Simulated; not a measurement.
# A spherical quantum dot from 24 to 30 electrons

Which level does each new electron take in a hard-walled sphere of radius 4.81 bohr*, and at which counts is the dot hardest to charge further? Each count tries a few candidate levels and keeps the lowest.

Method: non-relativistic spin-polarised Kohn-Sham, exchange-only LDA, spherically averaged shells; computed with a radial solver, version 2.

**1. The system**

```
well                     : a hard-walled sphere of radius 4.81 bohr*
functional               : exchange-only LDA
levels                   : named by radial order: 1s, 1p, 1d, 2s, 1f and so on
units                    : effective atomic units, hartree* and bohr*
configuration carried in : 1s2 1p6 1d10 1f(up 5, down 0) (N = 23, energy 81.532794)
```

The runs follow, count by count.

**2. Electron number 24**

Candidate: add 1f up. Settings of this run:

```ini
kind = hard wall
xc = LDAX
radius = 4.81  # bohr
z = 0  # e
electrons = 24
background = 0  # e
configuration = 1s2 1p6 1d10 1f(up 6, down 0)
```

Command:

```console
python run_model.py task.json out
```

task.json names the series; the program runs every candidate in turn, and a move starts from the lowest state found so far. In the records, mag is the spin moment and err the last SCF error; their hartree and bohr are effective units.

From the run's result record (rounded, not every field):

```text
status: converged
energy_total [hartree]: 88.3750214
energy_kinetic [hartree]: 20.22088
energy_external [hartree]: 0.0
energy_hartree [hartree]: 75.61323
energy_xc [hartree]: -7.459086
energy_background [hartree]: 0.0
orbitals [level, occupation, hartree, mean radius in bohr]:
  - ["1s up", 1, 6.42636, 3.38297]
  - ["1p up", 3, 6.52709, 3.46864]
  - ["1d up", 5, 6.70895, 3.55156]
  - ["1f up", 6, 6.96289, 3.62534]
  - ["1s down", 1, 6.49139, 3.35213]
  - ["1p down", 3, 6.59495, 3.45125]
  - ["1d down", 5, 6.77918, 3.54158]
r2_mean [bohr^2]: 12.80434
mag [bohr magneton]: 6
err: 9.7e-10
```

Candidate: add 1f down. Changed: configuration = 1s2 1p6 1d10 1f(up 5, down 1).

Result:

```text
status: converged
energy_total [hartree]: 88.4347775
energy_kinetic [hartree]: 20.2215
energy_external [hartree]: 0.0
energy_hartree [hartree]: 75.61209
energy_xc [hartree]: -7.398814
energy_background [hartree]: 0.0
orbitals [level, occupation, hartree, mean radius in bohr]:
  - ["1s up", 1, 6.43578, 3.37888]
  - ["1p up", 3, 6.53688, 3.46633]
  - ["1d up", 5, 6.71905, 3.55025]
  - ["1f up", 5, 6.97323, 3.62461]
  - ["1s down", 1, 6.47884, 3.35865]
  - ["1p down", 3, 6.5818, 3.45493]
  - ["1d down", 5, 6.76553, 3.54372]
  - ["1f down", 1, 7.02085, 3.62089]
r2_mean [bohr^2]: 12.80493
mag [bohr magneton]: 4
err: 8.6e-10
```

Candidate: add 2s up. Changed: configuration = 1s2 1p6 1d10 2s(up 1, down 0) 1f(up 5, down 0).

Result:

```text
status: converged
energy_total [hartree]: 88.6916608
energy_kinetic [hartree]: 20.09724
energy_external [hartree]: 0.0
energy_hartree [hartree]: 75.95362
energy_xc [hartree]: -7.359196
energy_background [hartree]: 0.0
orbitals [level, occupation, hartree, mean radius in bohr]:
  - ["1s up", 1, 6.446, 3.40318]
  - ["1p up", 3, 6.5451, 3.48362]
  - ["1d up", 5, 6.72504, 3.56235]
  - ["2s up", 1, 7.313, 2.12214]
  - ["1f up", 5, 6.97719, 3.63315]
  - ["1s down", 1, 6.51156, 3.4125]
  - ["1p down", 3, 6.60955, 3.48425]
  - ["1d down", 5, 6.78931, 3.5607]
r2_mean [bohr^2]: 12.5899
mag [bohr magneton]: 6
err: 5e-11
```

Candidate: move 1f up to 1f down: the same state as a run above.

| candidate | configuration | above the lowest (hartree*) |
| --- | --- | --- |
| add 1f up | 1s2 1p6 1d10 1f(up 6, down 0) | lowest |
| add 1f down | 1s2 1p6 1d10 1f(up 5, down 1) | 0.0598 |
| add 2s up | 1s2 1p6 1d10 2s(up 1, down 0) 1f(up 5, down 0) | 0.317 |
| move 1f up to 1f down | 1s2 1p6 1d10 1f(up 5, down 1) | 0.0598 |

The series goes on from 1s2 1p6 1d10 1f(up 6, down 0).

From the same record, its empty bound levels (hartree) and its density (bohr, e/bohr³):

```text
empty: [["2s up", 7.281], ["2p up", 7.6347], ["1g up", 7.2833], ["2d up", 8.0634], ["2s down", 7.3013], ["1f down", 7.0349], ["2p down", 7.6649], ["1g down", 7.3565], ["2d down", 8.1011]]
r: [0.1431, 0.3822, 0.6213, 0.8604, 1.099, 1.339, 1.578, 1.817, 2.056, 2.295, 2.534, 2.773, 3.012, 3.251, 3.49, 3.729, 3.968, 4.207, 4.447, 4.686]
n: [0.001345, 0.001554, 0.002011, 0.002828, 0.00419, 0.006395, 0.009809, 0.01493, 0.02231, 0.03245, 0.04556, 0.06124, 0.07795, 0.09258, 0.1006, 0.09693, 0.07922, 0.05057, 0.0208, 0.002504]
```

**3. N = 25**

Candidate: add 1f up. Settings of this run:

```ini
kind = hard wall
xc = LDAX
radius = 4.81  # bohr
z = 0  # e
electrons = 25
background = 0  # e
configuration = 1s2 1p6 1d10 1f(up 7, down 0)
```

From the run's result record (rounded, not every field):

```text
status: converged
energy_total [hartree]: 95.4585902
energy_kinetic [hartree]: 21.56423
energy_external [hartree]: 0.0
energy_hartree [hartree]: 81.80284
energy_xc [hartree]: -7.908477
energy_background [hartree]: 0.0
orbitals [level, occupation, hartree, mean radius in bohr]:
  - ["1s up", 1, 6.67187, 3.3985]
  - ["1p up", 3, 6.77137, 3.4804]
  - ["1d up", 5, 6.95178, 3.56078]
  - ["1f up", 7, 7.20425, 3.63279]
  - ["1s down", 1, 6.74611, 3.36472]
  - ["1p down", 3, 6.84869, 3.46124]
  - ["1d down", 5, 7.0317, 3.54976]
r2_mean [bohr^2]: 12.89119
mag [bohr magneton]: 7
err: 1.5e-11
```

Candidate: add 1f down. Changed: configuration = 1s2 1p6 1d10 1f(up 6, down 1).

Result:

```text
status: converged
energy_total [hartree]: 95.5284418
energy_kinetic [hartree]: 21.56484
energy_external [hartree]: 0.0
energy_hartree [hartree]: 81.80164
energy_xc [hartree]: -7.838034
energy_background [hartree]: 0.0
orbitals [level, occupation, hartree, mean radius in bohr]:
  - ["1s up", 1, 6.6809, 3.39479]
  - ["1p up", 3, 6.78074, 3.4783]
  - ["1d up", 5, 6.96143, 3.55958]
  - ["1f up", 6, 7.21411, 3.63212]
  - ["1s down", 1, 6.73354, 3.3711]
  - ["1p down", 3, 6.83553, 3.46487]
  - ["1d down", 5, 7.01805, 3.55187]
  - ["1f down", 1, 7.27208, 3.62771]
r2_mean [bohr^2]: 12.89178
mag [bohr magneton]: 5
err: 1.4e-11
```

Candidate: add 2s up. Changed: configuration = 1s2 1p6 1d10 2s(up 1, down 0) 1f(up 6, down 0).

Result:

```text
status: converged
energy_total [hartree]: 95.7893707
energy_kinetic [hartree]: 21.44161
energy_external [hartree]: 0.0
energy_hartree [hartree]: 82.14865
energy_xc [hartree]: -7.800892
energy_background [hartree]: 0.0
orbitals [level, occupation, hartree, mean radius in bohr]:
  - ["1s up", 1, 6.69106, 3.41828]
  - ["1p up", 3, 6.78898, 3.49516]
  - ["1d up", 5, 6.96752, 3.57143]
  - ["2s up", 1, 7.56838, 2.12112]
  - ["1f up", 6, 7.21823, 3.64051]
  - ["1s down", 1, 6.76598, 3.42384]
  - ["1p down", 3, 6.86315, 3.49376]
  - ["1d down", 5, 7.04178, 3.56866]
r2_mean [bohr^2]: 12.68345
mag [bohr magneton]: 7
err: 4.5e-11
```

Candidate: move 1f up to 1f down: the same state as a run above.

| candidate | configuration | above the lowest (hartree*) |
| --- | --- | --- |
| add 1f up | 1s2 1p6 1d10 1f(up 7, down 0) | lowest |
| add 1f down | 1s2 1p6 1d10 1f(up 6, down 1) | 0.0699 |
| add 2s up | 1s2 1p6 1d10 2s(up 1, down 0) 1f(up 6, down 0) | 0.331 |
| move 1f up to 1f down | 1s2 1p6 1d10 1f(up 6, down 1) | 0.0699 |

The series goes on from 1s2 1p6 1d10 1f(up 7, down 0).

**4. 26 electrons**

Candidate: add 1f down. Settings of this run:

```ini
kind = hard wall
xc = LDAX
radius = 4.81  # bohr
z = 0  # e
electrons = 26
background = 0  # e
configuration = 1s2 1p6 1d10 1f(up 7, down 1)
```

From the run's result record (rounded, not every field):

```text
status: converged
energy_total [hartree]: 102.863015
energy_kinetic [hartree]: 22.92015
energy_external [hartree]: 0.0
energy_hartree [hartree]: 88.23063
energy_xc [hartree]: -8.287768
energy_background [hartree]: 0.0
orbitals [level, occupation, hartree, mean radius in bohr]:
  - ["1s up", 1, 6.92586, 3.40995]
  - ["1p up", 3, 7.02451, 3.4898]
  - ["1d up", 5, 7.2038, 3.56859]
  - ["1f up", 7, 7.45504, 3.6394]
  - ["1s down", 1, 6.9877, 3.38324]
  - ["1p down", 3, 7.08876, 3.47456]
  - ["1d down", 5, 7.27011, 3.55982]
  - ["1f down", 1, 7.52287, 3.63438]
r2_mean [bohr^2]: 12.9742
mag [bohr magneton]: 6
err: 1.5e-11
```

Candidate: add 1g up. Changed: configuration = 1s2 1p6 1d10 1f(up 7, down 0) 1g(up 1, down 0).

Result:

```text
status: converged
energy_total [hartree]: 103.10109
energy_kinetic [hartree]: 23.27504
energy_external [hartree]: 0.0
energy_hartree [hartree]: 88.1942
energy_xc [hartree]: -8.368157
energy_background [hartree]: 0.0
orbitals [level, occupation, hartree, mean radius in bohr]:
  - ["1s up", 1, 6.91564, 3.41262]
  - ["1p up", 3, 7.01405, 3.4913]
  - ["1d up", 5, 7.19313, 3.56941]
  - ["1f up", 7, 7.44423, 3.63981]
  - ["1g up", 1, 7.76183, 3.70214]
  - ["1s down", 1, 6.99848, 3.37471]
  - ["1p down", 3, 7.1003, 3.46942]
  - ["1d down", 5, 7.28232, 3.55661]
r2_mean [bohr^2]: 12.98556
mag [bohr magneton]: 8
err: 1.5e-11
```

Candidate: add 2s up. Changed: configuration = 1s2 1p6 1d10 2s(up 1, down 0) 1f(up 7, down 0).

Result:

```text
status: converged
energy_total [hartree]: 103.128134
energy_kinetic [hartree]: 22.79806
energy_external [hartree]: 0.0
energy_hartree [hartree]: 88.58304
energy_xc [hartree]: -8.252968
energy_background [hartree]: 0.0
orbitals [level, occupation, hartree, mean radius in bohr]:
  - ["1s up", 1, 6.93595, 3.43269]
  - ["1p up", 3, 7.03277, 3.50626]
  - ["1d up", 5, 7.20997, 3.58023]
  - ["2s up", 1, 7.82347, 2.12036]
  - ["1f up", 7, 7.45929, 3.64766]
  - ["1s down", 1, 7.01987, 3.43488]
  - ["1p down", 3, 7.11624, 3.50302]
  - ["1d down", 5, 7.29379, 3.57643]
r2_mean [bohr^2]: 12.77214
mag [bohr magneton]: 8
err: 1.8e-09
```

Candidate: move 1f up to 1f down. Changed: configuration = 1s2 1p6 1d10 1f(up 6, down 2).

Result:

```text
status: converged
energy_total [hartree]: 102.919364
energy_kinetic [hartree]: 22.92052
energy_external [hartree]: 0.0
energy_hartree [hartree]: 88.2298
energy_xc [hartree]: -8.230957
energy_background [hartree]: 0.0
orbitals [level, occupation, hartree, mean radius in bohr]:
  - ["1s up", 1, 6.93492, 3.40636]
  - ["1p up", 3, 7.0339, 3.48774]
  - ["1d up", 5, 7.21347, 3.56742]
  - ["1f up", 6, 7.46491, 3.63874]
  - ["1s down", 1, 6.97592, 3.38879]
  - ["1p down", 3, 7.07648, 3.47773]
  - ["1d down", 5, 7.2574, 3.56167]
  - ["1f down", 2, 7.50985, 3.63545]
r2_mean [bohr^2]: 12.97459
mag [bohr magneton]: 4
err: 1.4e-11
```

| candidate | configuration | above the lowest (hartree*) |
| --- | --- | --- |
| add 1f down | 1s2 1p6 1d10 1f(up 7, down 1) | lowest |
| add 1g up | 1s2 1p6 1d10 1f(up 7, down 0) 1g(up 1, down 0) | 0.238 |
| add 2s up | 1s2 1p6 1d10 2s(up 1, down 0) 1f(up 7, down 0) | 0.265 |
| move 1f up to 1f down | 1s2 1p6 1d10 1f(up 6, down 2) | 0.0563 |

Kept: 1s2 1p6 1d10 1f(up 7, down 1).

From the same record, its empty bound levels (hartree) and its density (bohr, e/bohr³):

```text
empty: [["2s up", 7.7944], ["2p up", 8.1455], ["1g up", 7.7727], ["2d up", 8.572], ["2s down", 7.8137], ["2p down", 8.1742], ["1g down", 7.8416], ["2d down", 8.6078]]
r: [0.1441, 0.3831, 0.6221, 0.8612, 1.1, 1.339, 1.578, 1.817, 2.056, 2.295, 2.534, 2.773, 3.012, 3.251, 3.491, 3.73, 3.969, 4.208, 4.447, 4.686]
n: [0.001169, 0.001357, 0.001767, 0.002509, 0.003765, 0.005822, 0.009085, 0.01409, 0.02146, 0.03184, 0.0456, 0.06251, 0.08112, 0.09824, 0.1088, 0.1067, 0.08866, 0.05736, 0.02392, 0.002897]
```

**5. N = 27**

Candidate: add 1f down. Settings of this run:

```ini
kind = hard wall
xc = LDAX
radius = 4.81  # bohr
z = 0  # e
electrons = 27
background = 0  # e
configuration = 1s2 1p6 1d10 1f(up 7, down 2)
```

From the run's result record (rounded, not every field):

```text
status: converged
energy_total [hartree]: 110.504533
energy_kinetic [hartree]: 24.28782
energy_external [hartree]: 0.0
energy_hartree [hartree]: 94.89774
energy_xc [hartree]: -8.681027
energy_background [hartree]: 0.0
orbitals [level, occupation, hartree, mean radius in bohr]:
  - ["1s up", 1, 7.17935, 3.42116]
  - ["1p up", 3, 7.27718, 3.49899]
  - ["1d up", 5, 7.45538, 3.57624]
  - ["1f up", 7, 7.70543, 3.64587]
  - ["1s down", 1, 7.22955, 3.40051]
  - ["1p down", 3, 7.32922, 3.48714]
  - ["1d down", 5, 7.50901, 3.56941]
  - ["1f down", 2, 7.76025, 3.64196]
r2_mean [bohr^2]: 13.05301
mag [bohr magneton]: 5
err: 1.6e-11
```

Candidate: add 1g up. Changed: configuration = 1s2 1p6 1d10 1f(up 7, down 1) 1g(up 1, down 0).

Result:

```text
status: converged
energy_total [hartree]: 110.754878
energy_kinetic [hartree]: 24.64189
energy_external [hartree]: 0.0
energy_hartree [hartree]: 94.86083
energy_xc [hartree]: -8.747841
energy_background [hartree]: 0.0
orbitals [level, occupation, hartree, mean radius in bohr]:
  - ["1s up", 1, 7.16915, 3.42376]
  - ["1p up", 3, 7.26674, 3.50046]
  - ["1d up", 5, 7.44474, 3.57705]
  - ["1f up", 7, 7.69465, 3.64628]
  - ["1g up", 1, 8.01102, 3.70768]
  - ["1s down", 1, 7.23959, 3.39292]
  - ["1p down", 3, 7.33993, 3.48252]
  - ["1d down", 5, 7.52033, 3.56651]
  - ["1f down", 1, 7.77205, 3.64009]
r2_mean [bohr^2]: 13.06391
mag [bohr magneton]: 7
err: 1.6e-11
```

Candidate: add 2s up. Changed: configuration = 1s2 1p6 1d10 2s(up 1, down 0) 1f(up 7, down 1).

Result:

```text
status: converged
energy_total [hartree]: 110.790037
energy_kinetic [hartree]: 24.16783
energy_external [hartree]: 0.0
energy_hartree [hartree]: 95.25499
energy_xc [hartree]: -8.632781
energy_background [hartree]: 0.0
orbitals [level, occupation, hartree, mean radius in bohr]:
  - ["1s up", 1, 7.1893, 3.44343]
  - ["1p up", 3, 7.28535, 3.51517]
  - ["1d up", 5, 7.46151, 3.5877]
  - ["2s up", 1, 8.08089, 2.11812]
  - ["1f up", 7, 7.70968, 3.65402]
  - ["1s down", 1, 7.26038, 3.45012]
  - ["1p down", 3, 7.3556, 3.51492]
  - ["1d down", 5, 7.53171, 3.58578]
  - ["1f down", 1, 7.78018, 3.65218]
r2_mean [bohr^2]: 12.85673
mag [bohr magneton]: 7
err: 8.8e-10
```

Candidate: move 1f up to 1f down. Changed: configuration = 1s2 1p6 1d10 1f(up 6, down 3).

Result:

```text
status: converged
energy_total [hartree]: 110.548282
energy_kinetic [hartree]: 24.28802
energy_external [hartree]: 0.0
energy_hartree [hartree]: 94.89719
energy_xc [hartree]: -8.636926
energy_background [hartree]: 0.0
orbitals [level, occupation, hartree, mean radius in bohr]:
  - ["1s up", 1, 7.18845, 3.41766]
  - ["1p up", 3, 7.28659, 3.49698]
  - ["1d up", 5, 7.46506, 3.57509]
  - ["1f up", 6, 7.71531, 3.64522]
  - ["1s down", 1, 7.21844, 3.4054]
  - ["1p down", 3, 7.31768, 3.48994]
  - ["1d down", 5, 7.49709, 3.57104]
  - ["1f down", 3, 7.74805, 3.6429]
r2_mean [bohr^2]: 13.05325
mag [bohr magneton]: 3
err: 1.8e-09
```

| candidate | configuration | above the lowest (hartree*) |
| --- | --- | --- |
| add 1f down | 1s2 1p6 1d10 1f(up 7, down 2) | lowest |
| add 1g up | 1s2 1p6 1d10 1f(up 7, down 1) 1g(up 1, down 0) | 0.250 |
| add 2s up | 1s2 1p6 1d10 2s(up 1, down 0) 1f(up 7, down 1) | 0.286 |
| move 1f up to 1f down | 1s2 1p6 1d10 1f(up 6, down 3) | 0.0437 |

Kept: 1s2 1p6 1d10 1f(up 7, down 2).

**6. N = 28**

Candidate: add 1f down. Settings of this run:

```ini
kind = hard wall
xc = LDAX
radius = 4.81  # bohr
z = 0  # e
electrons = 28
background = 0  # e
configuration = 1s2 1p6 1d10 1f(up 7, down 3)
```

From the run's result record (rounded, not every field):

```text
status: converged
energy_total [hartree]: 118.38365
energy_kinetic [hartree]: 25.6673
energy_external [hartree]: 0.0
energy_hartree [hartree]: 101.8037
energy_xc [hartree]: -9.087329
energy_background [hartree]: 0.0
orbitals [level, occupation, hartree, mean radius in bohr]:
  - ["1s up", 1, 7.43237, 3.43211]
  - ["1p up", 3, 7.5294, 3.50797]
  - ["1d up", 5, 7.70654, 3.58372]
  - ["1f up", 7, 7.95543, 3.65219]
  - ["1s down", 1, 7.47155, 3.41672]
  - ["1p down", 3, 7.56994, 3.49909]
  - ["1d down", 5, 7.74827, 3.57858]
  - ["1f down", 3, 7.99805, 3.64925]
r2_mean [bohr^2]: 13.12805
mag [bohr magneton]: 4
err: 1.5e-11
```

Candidate: add 1g up. Changed: configuration = 1s2 1p6 1d10 1f(up 7, down 2) 1g(up 1, down 0).

Result:

```text
status: converged
energy_total [hartree]: 118.645395
energy_kinetic [hartree]: 26.0205
energy_external [hartree]: 0.0
energy_hartree [hartree]: 101.7664
energy_xc [hartree]: -9.141486
energy_background [hartree]: 0.0
orbitals [level, occupation, hartree, mean radius in bohr]:
  - ["1s up", 1, 7.42218, 3.43466]
  - ["1p up", 3, 7.51898, 3.50943]
  - ["1d up", 5, 7.69593, 3.58453]
  - ["1f up", 7, 7.94468, 3.65262]
  - ["1g up", 1, 8.25985, 3.71311]
  - ["1s down", 1, 7.48098, 3.40989]
  - ["1p down", 3, 7.57997, 3.49489]
  - ["1d down", 5, 7.75884, 3.57594]
  - ["1f down", 2, 8.00907, 3.64754]
r2_mean [bohr^2]: 13.13848
mag [bohr magneton]: 6
err: 1.8e-11
```

Candidate: add 2s up. Changed: configuration = 1s2 1p6 1d10 2s(up 1, down 0) 1f(up 7, down 2).

Result:

```text
status: converged
energy_total [hartree]: 118.68868
energy_kinetic [hartree]: 25.54937
energy_external [hartree]: 0.0
energy_hartree [hartree]: 102.1658
energy_xc [hartree]: -9.026465
energy_background [hartree]: 0.0
orbitals [level, occupation, hartree, mean radius in bohr]:
  - ["1s up", 1, 7.44217, 3.45393]
  - ["1p up", 3, 7.53747, 3.52387]
  - ["1d up", 5, 7.71263, 3.59501]
  - ["2s up", 1, 8.33795, 2.11599]
  - ["1f up", 7, 7.95967, 3.66024]
  - ["1s down", 1, 7.5012, 3.46441]
  - ["1p down", 3, 7.59535, 3.5262]
  - ["1d down", 5, 7.77012, 3.59471]
  - ["1f down", 2, 8.01719, 3.65938]
r2_mean [bohr^2]: 12.93719
mag [bohr magneton]: 6
err: 1.6e-09
```

Candidate: move 1f up to 1f down. Changed: configuration = 1s2 1p6 1d10 1f(up 6, down 4).

Result:

```text
status: converged
energy_total [hartree]: 118.415563
energy_kinetic [hartree]: 25.66739
energy_external [hartree]: 0.0
energy_hartree [hartree]: 101.8033
energy_xc [hartree]: -9.055163
energy_background [hartree]: 0.0
orbitals [level, occupation, hartree, mean radius in bohr]:
  - ["1s up", 1, 7.44149, 3.42871]
  - ["1p up", 3, 7.53882, 3.506]
  - ["1d up", 5, 7.71623, 3.58259]
  - ["1f up", 6, 7.96532, 3.65155]
  - ["1s down", 1, 7.46103, 3.42106]
  - ["1p down", 3, 7.55903, 3.50159]
  - ["1d down", 5, 7.73703, 3.58004]
  - ["1f down", 4, 7.98656, 3.65009]
r2_mean [bohr^2]: 13.1282
mag [bohr magneton]: 2
err: 1.4e-11
```

| candidate | configuration | above the lowest (hartree*) |
| --- | --- | --- |
| add 1f down | 1s2 1p6 1d10 1f(up 7, down 3) | lowest |
| add 1g up | 1s2 1p6 1d10 1f(up 7, down 2) 1g(up 1, down 0) | 0.262 |
| add 2s up | 1s2 1p6 1d10 2s(up 1, down 0) 1f(up 7, down 2) | 0.305 |
| move 1f up to 1f down | 1s2 1p6 1d10 1f(up 6, down 4) | 0.0319 |

Lowest: 1s2 1p6 1d10 1f(up 7, down 3).

From the same record, its empty bound levels (hartree) and its density (bohr, e/bohr³):

```text
empty: [["2s up", 8.3091], ["2p up", 8.6589], ["1g up", 8.2707], ["2d up", 9.0844], ["2s down", 8.3214], ["2p down", 8.6771], ["1g down", 8.3139], ["2d down", 9.107]]
r: [0.1449, 0.3839, 0.6229, 0.8619, 1.101, 1.34, 1.579, 1.818, 2.057, 2.296, 2.535, 2.774, 3.013, 3.252, 3.491, 3.73, 3.969, 4.208, 4.447, 4.686]
n: [0.001011, 0.001179, 0.001548, 0.00222, 0.003379, 0.005308, 0.008433, 0.01333, 0.02069, 0.03128, 0.04563, 0.06368, 0.08412, 0.1037, 0.1167, 0.1165, 0.09836, 0.06454, 0.0272, 0.003315]
```

(Part 1 of 2 ends here.)
